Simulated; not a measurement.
# KNaBe3: which structure is lowest, part 2 of 3

Which of 2 starting structures gives the lowest energy for KNaBe3? Each is relaxed alike.

DFT PBE, scalar-relativistic, plane waves, PAW. Earlier steps stand in the parts before.

## (4) Full relaxation (candidate A)

The input, input.yaml:

```yaml
crystal:
  lattice:
    - [4.2615775086, 0.0, 0.0]
    - [0.0, 4.2615775086, 0.0]
    - [0.0, 0.0, 5.2679568137]
  atoms:
    - { symbol: K, position: [0.0, 0.0, 0.8873623102] }
    - { symbol: Na, position: [0.5, 0.5, 0.8519315337] }
    - { symbol: Be, position: [0.5, 0.5, 0.3582978037] }
    - { symbol: Be, position: [0.0, 0.5, 0.3721541762] }
    - { symbol: Be, position: [0.5, 0.0, 0.3721541762] }
basis:
  ecutwfc: 420
kpoints:
  mp_grid: { grid: [10, 10, 8] }
hamiltonian:
  xc: pbe
scf:
  occupations: { method: gaussian, width: 0.1 }
output:
  forces: true
  stress: true
  eigenvalues: true
relax:
  adjacent_minimum: "off"
  f_tol: 0.01
  max_steps: 80
  cell: { stress_tol: 0.05 }
```

Command:

```console
$ dft run input.yaml --threads 1 --pin off --max-ram 2560MiB --backend cpu --events-out ev --progress --plain --runs-dir out
```

What it wrote:

```text
Warning: RAYON_NUM_THREADS=1 ignored (pool sized by the plan → 1); use --threads N
Engine: dft, aarch64-unknown-linux-gnu
Pseudopotentials: kind: paw
Pseudopotential: K, paw, valence charge 9, recommended cutoff 420 eV (normal), K.paw
Pseudopotential: Na, paw, valence charge 9, recommended cutoff 420 eV (normal), Na.paw
Pseudopotential: Be, paw, valence charge 2, recommended cutoff 420 eV (normal), Be.paw
Functional definition: PBE
  parameter kappa = 0.804
  parameter beta = 0.06672455060314922
  exchange = pbe_x(kappa = kappa, mu = beta*pi^2/3)
  correlation = pbe_c(beta = beta)
Crystal: 5 atoms, lattice volume = 95.672 Å³
Basis set: ecut = 420 eV, 1873 PW (Γ), exchange–correlation on 60×60×72 points (8 copies of the dense FFT grid, shifted against one another)
Bands: 17, of which v1, the nominal top of the filled ones, is band 12 counted from 1 (11 counted from 0)
Symmetry: 8 space group operations
Space group: P4mm (ITA 99), of the structure as read, at distance tolerance 4.6e-5 Å
k-points: 105 of 800 (time reversal used)
Non-local potential: K, projectors of the file, l = 0: 3, l = 1: 2, l = 2: 2
Non-local potential: Na, projectors of the file, l = 0: 3, l = 1: 2, l = 2: 1
Non-local potential: Be, projectors of the file, l = 0: 2, l = 1: 2, l = 2: 1
PAW form: soft (Blöchl's): semilocal exchange-correlation on the pseudo side does not see the compensation charge
PAW one-centre angular grid: K, 110 points (default); XC on 64 Gauss nodes
PAW one-centre angular grid: Na, 110 points (default); XC on 64 Gauss nodes
PAW one-centre angular grid: Be, 110 points (default); XC on 64 Gauss nodes
Initial density: superposition of atomic densities (neutral atoms: chi_scale 0, normalization atom), corrected by the library's trained network
Initial wavefunctions: pseudopotential atomic-orbital guess
Functional: x = pbe(κ = 0.804, μ = 0.2195149727645171), c = pbe(β = 0.06672455060314922)
SCF iter   1: F=—  HF=-3299.077522 eV  |F-HF|=—  |Δ(HF+E_count)|=         —  Δρ=2.53e-3  dr2=1.66e-2  ethr=1.77e-3  ⟨swp⟩=5.7  Hψ=9501  notcnv=0
preconditioner: auto → Kerker (q_TF=auto, 2.167 Å⁻¹)  [metal: Δε(μ)=0.008 eV  Ē_g=5.208 eV  σ=0.100 eV  W_gap=0.05  n_scr=18 (ndim 8)  ℏωp=10.7 eV  f_vac=0.000  D(μ)=1.29/eV (n_scr^D=6)]
SCF iter   2: F=—  HF=-3299.073804 eV  |F-HF|=—  |Δ(HF+E_count)|=   3.72e-3  Δρ=1.60e-3  dr2=7.09e-3  ethr=6.90e-5  ⟨swp⟩=1.0  Hψ=2625  notcnv=0
SCF iter   3: F=—  HF=-3299.072995 eV  |F-HF|=—  |Δ(HF+E_count)|=   8.09e-4  Δρ=4.97e-4  dr2=3.33e-4  ethr=2.95e-5  ⟨swp⟩=2.0  Hψ=2112  notcnv=0
SCF iter   4: F=—  HF=-3299.072927 eV  |F-HF|=—  |Δ(HF+E_count)|=   6.71e-5  Δρ=2.22e-4  dr2=8.97e-5  ethr=1.39e-6  ⟨swp⟩=2.6  Hψ=2758  notcnv=0
SCF iter   5: F=—  HF=-3299.072840 eV  |F-HF|=—  |Δ(HF+E_count)|=   8.69e-5  Δρ=7.29e-5  dr2=8.80e-6  ethr=3.74e-7  ⟨swp⟩=2.9  Hψ=3043  notcnv=0
SCF iter   6: F=—  HF=-3299.072837 eV  |F-HF|=—  |Δ(HF+E_count)|=   3.28e-6  Δρ=3.02e-5  dr2=8.05e-7  ethr=3.67e-8  ⟨swp⟩=2.1  Hψ=2763  notcnv=0
SCF iter   7: F=-3299.072837 eV  HF=-3299.072837 eV  |F-HF|=1.31e-8  |Δ(HF+E_count)|=   7.78e-8  Δρ=5.99e-6  dr2=4.52e-8  ethr=4.17e-10  ⟨swp⟩=6.0  Hψ=8118  notcnv=0
SCF 1 converged in 7 iterations: F = -3299.072837 eV  dr2 = 4.52e-8
relax step   1: F+E_penalty+E_count = -3299.07283710 eV  Δ(F+E_penalty+E_count) = +0.000e0 eV  max|allowed force component| = 9.212e-3 eV/Å  Δτ_max = 0.0000 Å  P = +0.087 GPa  Ω = 95.672 Å³  (7 SCF iters, dr2 threshold 1.00e-7 eV, accepted)
Crystal: 5 atoms, lattice volume = 95.831 Å³
Initial density: handed on by an earlier stage of this run
Initial wavefunctions: those handed on with the density
iter 1 solved again at ethr=8.27e-7 eV; its pass at ethr=3.10e-3 eV (dr2=1.98e-4 eV) is discarded
SCF iter   1: F=—  HF=-3299.073041 eV  |F-HF|=—  |Δ(HF+E_count)|=         —  Δρ=2.63e-4  dr2=2.10e-4  ethr=8.27e-7  ⟨swp⟩=3.0  Hψ=11048  notcnv=0
preconditioner: auto → Kerker (q_TF=auto, 2.166 Å⁻¹)  [metal: Δε(μ)=0.007 eV  Ē_g=5.169 eV  σ=0.100 eV  W_gap=0.04  n_scr=18 (ndim 8)  ℏωp=10.7 eV  f_vac=0.000  D(μ)=1.35/eV (n_scr^D=6)]
SCF iter   2: F=—  HF=-3299.073010 eV  |F-HF|=—  |Δ(HF+E_count)|=   3.05e-5  Δρ=1.52e-4  dr2=7.83e-5  ethr=8.27e-7  ⟨swp⟩=1.0  Hψ=1785  notcnv=0
SCF iter   3: F=—  HF=-3299.072937 eV  |F-HF|=—  |Δ(HF+E_count)|=   7.32e-5  Δρ=2.16e-5  dr2=1.71e-6  ethr=3.26e-7  ⟨swp⟩=2.0  Hψ=2078  notcnv=0
SCF iter   4: F=—  HF=-3299.072935 eV  |F-HF|=—  |Δ(HF+E_count)|=   2.12e-6  Δρ=1.19e-5  dr2=1.63e-7  ethr=7.13e-9  ⟨swp⟩=2.4  Hψ=2449  notcnv=0
SCF iter   5: F=-3299.072935 eV  HF=-3299.072935 eV  |F-HF|=1.41e-8  |Δ(HF+E_count)|=   2.40e-8  Δρ=5.25e-6  dr2=1.88e-8  ethr=2.20e-10  ⟨swp⟩=4.4  Hψ=6616  notcnv=0
SCF 2 converged in 5 iterations: F = -3299.072935 eV  dr2 = 1.88e-8
relax step   2: F+E_penalty+E_count = -3299.07293510 eV  Δ(F+E_penalty+E_count) = -9.801e-5 eV  max|allowed force component| = 1.270e-2 eV/Å  Δτ_max = 0.0051 Å  P = +0.033 GPa  Ω = 95.831 Å³  energy of the carried Pulay correction = -1.164e-5 eV  (5 SCF iters, dr2 threshold 5.28e-8 eV, accepted)
Crystal: 5 atoms, lattice volume = 95.892 Å³
iter 1 solved again at ethr=2.36e-7 eV; its pass at ethr=3.10e-3 eV (dr2=5.67e-5 eV) is discarded
SCF iter   1: F=—  HF=-3299.073058 eV  |F-HF|=—  |Δ(HF+E_count)|=         —  Δρ=1.37e-4  dr2=6.16e-5  ethr=2.36e-7  ⟨swp⟩=2.1  Hψ=9816  notcnv=0
preconditioner: auto → Kerker (q_TF=auto, 2.166 Å⁻¹)  [metal: Δε(μ)=0.008 eV  Ē_g=5.168 eV  σ=0.100 eV  W_gap=0.04  n_scr=18 (ndim 8)  ℏωp=10.7 eV  f_vac=0.000  D(μ)=1.35/eV (n_scr^D=6)]
SCF iter   2: F=—  HF=-3299.072993 eV  |F-HF|=—  |Δ(HF+E_count)|=   6.52e-5  Δρ=8.18e-5  dr2=2.44e-5  ethr=2.36e-7  ⟨swp⟩=1.0  Hψ=1785  notcnv=0
SCF iter   3: F=—  HF=-3299.072987 eV  |F-HF|=—  |Δ(HF+E_count)|=   5.99e-6  Δρ=1.08e-5  dr2=2.55e-7  ethr=1.01e-7  ⟨swp⟩=2.0  Hψ=2091  notcnv=0
SCF iter   4: F=—  HF=-3299.072989 eV  |F-HF|=—  |Δ(HF+E_count)|=   2.06e-6  Δρ=4.25e-6  dr2=3.40e-8  ethr=1.06e-9  ⟨swp⟩=2.5  Hψ=2592  notcnv=0
SCF iter   5: F=-3299.072989 eV  HF=-3299.072989 eV  |F-HF|=1.05e-9  |Δ(HF+E_count)|=   2.21e-9  Δρ=1.47e-6  dr2=1.51e-9  ethr=4.20e-11  ⟨swp⟩=4.0  Hψ=5870  notcnv=0
SCF 3 converged in 5 iterations: F = -3299.072989 eV  dr2 = 1.51e-9
relax step   3: F+E_penalty+E_count = -3299.07298926 eV  Δ(F+E_penalty+E_count) = -5.416e-5 eV  max|allowed force component| = 2.743e-3 eV/Å  Δτ_max = 0.0032 Å  P = +0.010 GPa  Ω = 95.892 Å³  energy of the carried Pulay correction = -1.602e-5 eV  (5 SCF iters, dr2 threshold 1.01e-8 eV, accepted)
Initial wavefunctions: pseudopotential atomic-orbital guess (no wavefunctions were taken with the density)
iter 1 solved again at ethr=2.21e-7 eV; its pass at ethr=3.10e-3 eV (dr2=5.31e-5 eV) is discarded
SCF iter   1: F=—  HF=-3299.073037 eV  |F-HF|=—  |Δ(HF+E_count)|=         —  Δρ=4.16e-5  dr2=4.09e-8  ethr=2.21e-7  ⟨swp⟩=3.2  Hψ=14124  notcnv=0
eigensolver tolerance schedule: the retry pair's looser diagonalisation over-reported the residual by 1296.20 of it (diagonalisation noise at 0.10 of the residual, at the tolerance the schedule requests for it); recorded, not acted on — ethr = c·dr2/N_el stays at c = 1.0e-1
preconditioner: auto → Kerker (q_TF=auto, 2.166 Å⁻¹)  [metal: Δε(μ)=0.008 eV  Ē_g=5.169 eV  σ=0.100 eV  W_gap=0.05  n_scr=18 (ndim 8)  ℏωp=10.7 eV  f_vac=0.000  D(μ)=1.35/eV (n_scr^D=6)]
SCF iter   2: F=—  HF=-3299.073001 eV  |F-HF|=—  |Δ(HF+E_count)|=   3.61e-5  Δρ=2.10e-5  dr2=1.02e-8  ethr=1.70e-10  ⟨swp⟩=2.3  Hψ=3159  notcnv=0
SCF iter   3: F=—  HF=-3299.073006 eV  |F-HF|=—  |Δ(HF+E_count)|=   5.28e-6  Δρ=2.78e-6  dr2=3.66e-10  ethr=4.25e-11  ⟨swp⟩=2.0  Hψ=2792  notcnv=0
SCF iter   4: F=—  HF=-3299.073006 eV  |F-HF|=—  |Δ(HF+E_count)|=   9.16e-8  Δρ=2.19e-7  dr2=6.36e-11  ethr=1.00e-12  ⟨swp⟩=4.6  Hψ=6787  notcnv=0
SCF iter   5: F=-3299.073006 eV  HF=-3299.073006 eV  |F-HF|=2.50e-11  |Δ(HF+E_count)|=  3.96e-11  Δρ=1.12e-7  dr2=1.72e-11  ethr=1.00e-12  ⟨swp⟩=3.7  Hψ=4847  notcnv=0
SCF 4 converged in 5 iterations: F = -3299.073006 eV  dr2 = 1.72e-11
relax step   4: F+E_penalty+E_count = -3299.07300610 eV  Δ(F+E_penalty+E_count) = -1.684e-5 eV  max|allowed force component| = 2.733e-3 eV/Å  Δτ_max = 0.0000 Å  P = +0.011 GPa  Ω = 95.892 Å³  stress off target by 1.07e-2 GPa  SCF on the basis re-selected at this cell (its energy is not comparable with the rows above)  (5 SCF iters)
basis re-selected at this cell: Δ(F+E_penalty+E_count) = -1.684e-5 eV, ΔP = +0.000 GPa vs the last step (what re-selecting the basis moved, of the pressure what is left beyond the Pulay correction that the steps carried, after the strain that the cell walked since its last selection, with what the two solves' SCF thresholds leave and, on support functions, any second-order correction that the steps lacked; it is no measure of the basis error at this ecutwfc). This SCF's stress stands 1.07e-2 GPa from its target on what of the cell is left free (relax.cell.stress_tol is 5.00e-2 GPa) and its largest allowed force component is 2.73e-3 eV/Å (relax.f_tol is 1.00e-2 eV/Å): within both
SCF converged after 5 iterations
Free energy (F): -3299.073006 eV
Harris-Foulkes:  -3299.073006 eV  (|F-HF|=2.50e-11)
Internal energy: -3299.066261 eV  (E = F + TS)
E sigma→0 (E₀):  -3299.069634 eV
Entropy (-TS):   -0.006745 eV (-1.349 meV/atom)
Fermi energy:    4.235377 eV
--- Per-component energies (eV) ---
  E_band       = -323.014896
  E_kinetic    = 426.969642
  E_local      = -2099.027257  (includes V_loc(G=0)·N_el)
  E_nonlocal   = 142.983316
  E_hartree    = 774.877001
  E_xc         = -228.369238
  E_vxc        = -270.773839  (∫ρ·V_xc dr)
  E_paw        = -1223.610480  (= ΣΔE_a)
  E_vpaw       = -72.920732  (= ΣTr[D̂ρ^β])
  E_aug_tail   = -0.000033  (compensation charges beyond the density's cutoff)
  E_ewald      = -1092.889213
  E_smearing   = -0.006745  (= −TS)
  E_closure    = 0.000000  (closes the sum)
  Σ components = -3299.073006   (vs F -3299.073006, Δ=0.00e0)
--- Forces (eV/Å), atoms counted from 1 ---
  atom   1  K     -0.00000000     0.00000000    -0.00273389
  atom   2  Na     0.00000000     0.00000000     0.00150160
  atom   3  Be     0.00000000     0.00000000     0.00049416
  atom   4  Be     0.00000000     0.00000000     0.00036788
  atom   5  Be    -0.00000000     0.00000000     0.00036788
  max |Σ_I F_I| component: 2.38e-6 eV/Å
--- Stress (GPa, compression-positive) ---
        0.010420       0.000000      -0.000000
        0.000000       0.010420       0.000000
       -0.000000       0.000000       0.010740
  P = ⅓ Tr σ = 0.0105 GPa (0.105 kbar)
--- Band table (eV; the first three rows and the last of 105) ---
  k-point 0: bands = ["-48.6208", "-27.0454", "-20.6048", "-20.6048", "-20.4544", "-10.6210", "-10.6210", "-10.4375", "-1.7013", "3.2078", "3.5683", "3.5683", "4.9909", "5.1581", "7.7868", "8.5842", "9.5373"]
  k-point 1: bands = ["-48.6208", "-27.0453", "-20.6048", "-20.6048", "-20.4544", "-10.6207", "-10.6207", "-10.4407", "-1.6373", "2.7697", "3.5560", "3.5560", "5.2169", "5.5189", "7.8869", "8.1024", "9.4975"]
  k-point 2: bands = ["-48.6208", "-27.0452", "-20.6048", "-20.6048", "-20.4544", "-10.6201", "-10.6201", "-10.4483", "-1.4641", "2.0543", "3.5266", "3.5266", "5.3903", "6.4946", "7.4080", "8.1646", "9.4652"]
  k-point 104: bands = ["-48.6206", "-27.0340", "-20.6109", "-20.6109", "-20.4532", "-10.7179", "-10.7179", "-10.4241", "0.9738", "1.6792", "1.6792", "3.7198", "4.2987", "5.0689", "5.0689", "8.6659", "10.1507"]
--- Relaxed structure (3 steps of the walk, 3 accepted, 1 SCFs on fresh bases) ---
  F+E_penalty+E_count = -3299.07300610 eV   max|allowed force component| = 2.733e-3 eV/Å   (the final SCF, on the basis selected at the relaxed cell)
  cell:  # Å, volume = 95.8915 Å³
    - [4.267279328427941, 0.0, 2.1534318241562744e-33]
    - [0.0, 4.267279328427941, 0.0]
    - [2.6619686789714682e-33, 0.0, 5.265965334211904]
  atoms:
    - { symbol: K, position: [4.674639337675669e-35, 0.0, 0.8876509663673263] }
    - { symbol: Na, position: [0.49999999999999994, 0.49999999999999994, 0.8524886557910805] }
    - { symbol: Be, position: [0.49999999999999994, 0.49999999999999994, 0.35850068315096273] }
    - { symbol: Be, position: [-8.883227019329306e-35, 0.49999999999999994, 0.3716298473453151] }
    - { symbol: Be, position: [0.49999999999999994, 0.0, 0.3716298473453151] }
```

Wall time 90 s (1 thread of Arm Neoverse V1, shared host); peak memory 0.43 GiB.

Step by step:

```
step  E - E(step 1) (eV/cell)  largest force component (eV/Å)  pressure (GPa)  volume (Å³)
   1                   0.0000                          0.0092            0.09        95.67
   2                  -0.0001                          0.0127            0.03        95.83
   3                  -0.0002                          0.0027            0.01        95.89
   4                  -0.0002                          0.0027            0.01        95.89
```

Step 1 is the start. Step 4 repeats the geometry before it on a plane-wave basis chosen anew for that cell, so its energy need not be comparable with the rows above.

|  | before | after | change |
| --- | --- | --- | --- |
| a (Å) | 4.262 | 4.267 | +0.1 % |
| b (Å) | 4.262 | 4.267 | +0.1 % |
| c (Å) | 5.268 | 5.266 | 0.0 % |
| volume (Å³/atom) | 19.13 | 19.18 | +0.2 % |
| shortest distance (Å) | 2.132 | 2.135 | +0.1 % |
| space group (0.01 Å) | P4mm | P4mm | same |

The run keeps the 8 symmetry operations of the start, so it could not have lowered the symmetry.

## (5) Candidate B: tetragonal perovskite type (P4mm, No. 99)

Symmetry: P4mm, No. 99, tetragonal system. The conventional cell has a = 4.082 Å, b = 4.082 Å, c = 4.133 Å, α = 90.00°, β = 90.00°, γ = 90.00°. K (site symmetry 4mm) is surrounded by 12 Be at 2.86 to 2.95 Å. Na (site symmetry 4mm) is surrounded by 5 Be at 1.90 to 2.04 Å. Around Be (site symmetry 4mm) lie 1 Na at 1.90 Å. Be (site symmetry 2mm) has 2 Na at 2.04 Å as nearest neighbours.

```cif
data_structure
_symmetry_space_group_name_H-M 'P4mm'
_symmetry_Int_Tables_number 99
_cell_length_a 4.0817
_cell_length_b 4.0817
_cell_length_c 4.1328
_cell_angle_alpha 90.000
_cell_angle_beta 90.000
_cell_angle_gamma 90.000
_cell_volume 68.85
loop_
_atom_site_label
_atom_site_type_symbol
_atom_site_symmetry_multiplicity
_atom_site_Wyckoff_symbol
_atom_site_fract_x
_atom_site_fract_y
_atom_site_fract_z
_atom_site_occupancy
K1 K 1 a 0.00000 0.00000 0.00000 1
Na1 Na 1 b 0.50000 0.50000 0.51500 1
Be1 Be 1 b 0.50000 0.50000 0.97500 1
Be2 Be 2 c 0.00000 0.50000 0.48500 1
```

## (6) A first look at the start (candidate B)

The input, input.yaml:

```yaml
crystal:
  lattice:
    - [4.0816641693, 0.0, 0.0]
    - [0.0, 4.0816641693, 0.0]
    - [0.0, 0.0, 4.1328128431]
  atoms:
    - { symbol: K, position: [0.0, 0.0, 0.0] }
    - { symbol: Na, position: [0.5, 0.5, 0.515] }
    - { symbol: Be, position: [0.5, 0.5, 0.975] }
    - { symbol: Be, position: [0.0, 0.5, 0.485] }
    - { symbol: Be, position: [0.5, 0.0, 0.485] }
basis:
  ecutwfc: 420
kpoints:
  mp_grid: { grid: [4, 4, 4] }
hamiltonian:
  xc: pbe
scf:
  occupations: { method: gaussian, width: 0.1 }
  lower_state_search: "off"
output:
  forces: true
  stress: true
  eigenvalues: true
```

Command:

```console
$ dft run input.yaml --threads 1 --pin off --max-ram 2560MiB --backend cpu --events-out ev --progress --plain --runs-dir out
```

What it wrote:

```text
Warning: RAYON_NUM_THREADS=1 ignored (pool sized by the plan → 1); use --threads N
[... 10 set-up lines as earlier in the session ...]
Crystal: 5 atoms, lattice volume = 68.853 Å³
Basis set: ecut = 420 eV, 1357 PW (Γ), exchange–correlation on 60×60×60 points (8 copies of the dense FFT grid, shifted against one another)
Bands: 17, of which v1, the nominal top of the filled ones, is band 12 counted from 1 (11 counted from 0)
[... 1 set-up line as earlier in the session ...]
Space group: P4mm (ITA 99), of the structure as read, at distance tolerance 4.1e-5 Å
k-points: 18 of 64 (time reversal used)
[... 10 set-up lines as earlier in the session ...]
SCF iter   1: F=—  HF=-3290.525981 eV  |F-HF|=—  |Δ(HF+E_count)|=         —  Δρ=6.91e-3  dr2=6.09e-2  ethr=1.77e-3  ⟨swp⟩=6.8  Hψ=1647  notcnv=0
preconditioner: auto → Kerker (q_TF=auto, 2.289 Å⁻¹)  [metal: Δε(μ)=0.054 eV  Ē_g=9.391 eV  σ=0.100 eV  W_gap=0.29  n_scr=18 (ndim 8)  ℏωp=16.7 eV  f_vac=0.000  D(μ)=3.44/eV (n_scr^D=26)]
SCF iter   2: F=—  HF=-3290.517169 eV  |F-HF|=—  |Δ(HF+E_count)|=   8.81e-3  Δρ=3.90e-3  dr2=2.55e-2  ethr=2.54e-4  ⟨swp⟩=1.1  Hψ=452  notcnv=0
SCF iter   3: F=—  HF=-3290.510687 eV  |F-HF|=—  |Δ(HF+E_count)|=   6.48e-3  Δρ=1.25e-3  dr2=2.06e-3  ethr=1.06e-4  ⟨swp⟩=2.0  Hψ=370  notcnv=0
SCF iter   4: F=—  HF=-3290.509762 eV  |F-HF|=—  |Δ(HF+E_count)|=   9.25e-4  Δρ=4.16e-4  dr2=1.57e-4  ethr=8.58e-6  ⟨swp⟩=2.0  Hψ=483  notcnv=0
SCF iter   5: F=—  HF=-3290.509774 eV  |F-HF|=—  |Δ(HF+E_count)|=   1.23e-5  Δρ=1.45e-4  dr2=8.77e-6  ethr=6.53e-7  ⟨swp⟩=2.0  Hψ=482  notcnv=0
SCF iter   6: F=—  HF=-3290.509664 eV  |F-HF|=—  |Δ(HF+E_count)|=   1.11e-4  Δρ=1.92e-5  dr2=3.01e-7  ethr=3.65e-8  ⟨swp⟩=2.0  Hψ=505  notcnv=0
SCF iter   7: F=-3290.509664 eV  HF=-3290.509664 eV  |F-HF|=7.29e-9  |Δ(HF+E_count)|=   5.52e-8  Δρ=6.29e-6  dr2=2.24e-8  ethr=4.17e-10  ⟨swp⟩=6.0  Hψ=1318  notcnv=0
SCF 1 converged in 7 iterations: F = -3290.509664 eV  dr2 = 2.24e-8
SCF converged after 7 iterations
Free energy (F): -3290.509664 eV
Harris-Foulkes:  -3290.509664 eV  (|F-HF|=7.29e-9)
Internal energy: -3290.493471 eV  (E = F + TS)
E sigma→0 (E₀):  -3290.501567 eV
Entropy (-TS):   -0.016193 eV (-3.239 meV/atom)
Fermi energy:    6.836463 eV
--- Per-component energies (eV) ---
  E_band       = -247.683208
  E_kinetic    = 438.420649
  E_local      = -1862.225264  (includes V_loc(G=0)·N_el)
  E_nonlocal   = 149.689276
  E_hartree    = 686.951074
  E_xc         = -231.882460
  E_vxc        = -275.704214  (∫ρ·V_xc dr)
  E_paw        = -1224.028217  (= ΣΔE_a)
  E_vpaw       = -71.766915  (= ΣTr[D̂ρ^β])
  E_aug_tail   = -0.000019  (compensation charges beyond the density's cutoff)
  E_ewald      = -1247.418509
  E_smearing   = -0.016193  (= −TS)
  E_closure    = -0.000000  (closes the sum)
  Σ components = -3290.509664   (vs F -3290.509664, Δ=0.00e0)
--- Forces (eV/Å), atoms counted from 1 ---
  atom   1  K     -0.00000000     0.00000000    -0.22985852
  atom   2  Na    -0.00000000     0.00000000    -1.84945416
  atom   3  Be     0.00000000     0.00000000     2.45329396
  atom   4  Be    -0.00000000     0.00000000    -0.18699505
  atom   5  Be    -0.00000000     0.00000000    -0.18699505
  max |Σ_I F_I| component: 8.81e-6 eV/Å
--- Stress (GPa, compression-positive) ---
       34.313870       0.000000       0.000000
        0.000000      34.313870       0.000000
        0.000000       0.000000      34.832060
  P = ⅓ Tr σ = 34.4866 GPa (344.866 kbar)
--- Band table (eV; the first three rows and the last of 18) ---
  k-point 0: bands = ["-46.1830", "-22.3316", "-18.2344", "-18.2126", "-18.2126", "-6.0166", "-6.0105", "-6.0105", "0.1256", "6.5166", "6.6815", "6.6815", "6.8479", "6.8849", "11.4094", "11.4094", "11.4377"]
  k-point 1: bands = ["-46.1832", "-22.3260", "-18.2306", "-18.2117", "-18.2117", "-6.1766", "-5.9923", "-5.9923", "0.7370", "4.4254", "6.7644", "6.7644", "7.2374", "8.9128", "9.9903", "9.9903", "10.1484"]
  k-point 2: bands = ["-46.1835", "-22.3203", "-18.2268", "-18.2108", "-18.2108", "-6.3255", "-5.9739", "-5.9739", "2.1204", "2.5012", "6.8560", "6.8560", "7.9884", "8.7969", "9.2501", "9.2501", "10.7338"]
  k-point 17: bands = ["-46.1845", "-22.2921", "-18.2242", "-18.2020", "-18.2020", "-6.2248", "-6.2248", "-6.2035", "4.4841", "4.7682", "4.7682", "4.8158", "6.1079", "6.1951", "6.1951", "13.2129", "13.2602"]
```

Wall time 3.2 s (1 thread of Arm Neoverse V1, shared host); peak memory 0.31 GiB.

Read-out: pressure 34.5 GPa, largest force 2.45 eV/Å, gap on this mesh none (metal). Stress or forces are large, so a loose relaxation on a coarse mesh comes first.

[end of part 2 of 3]
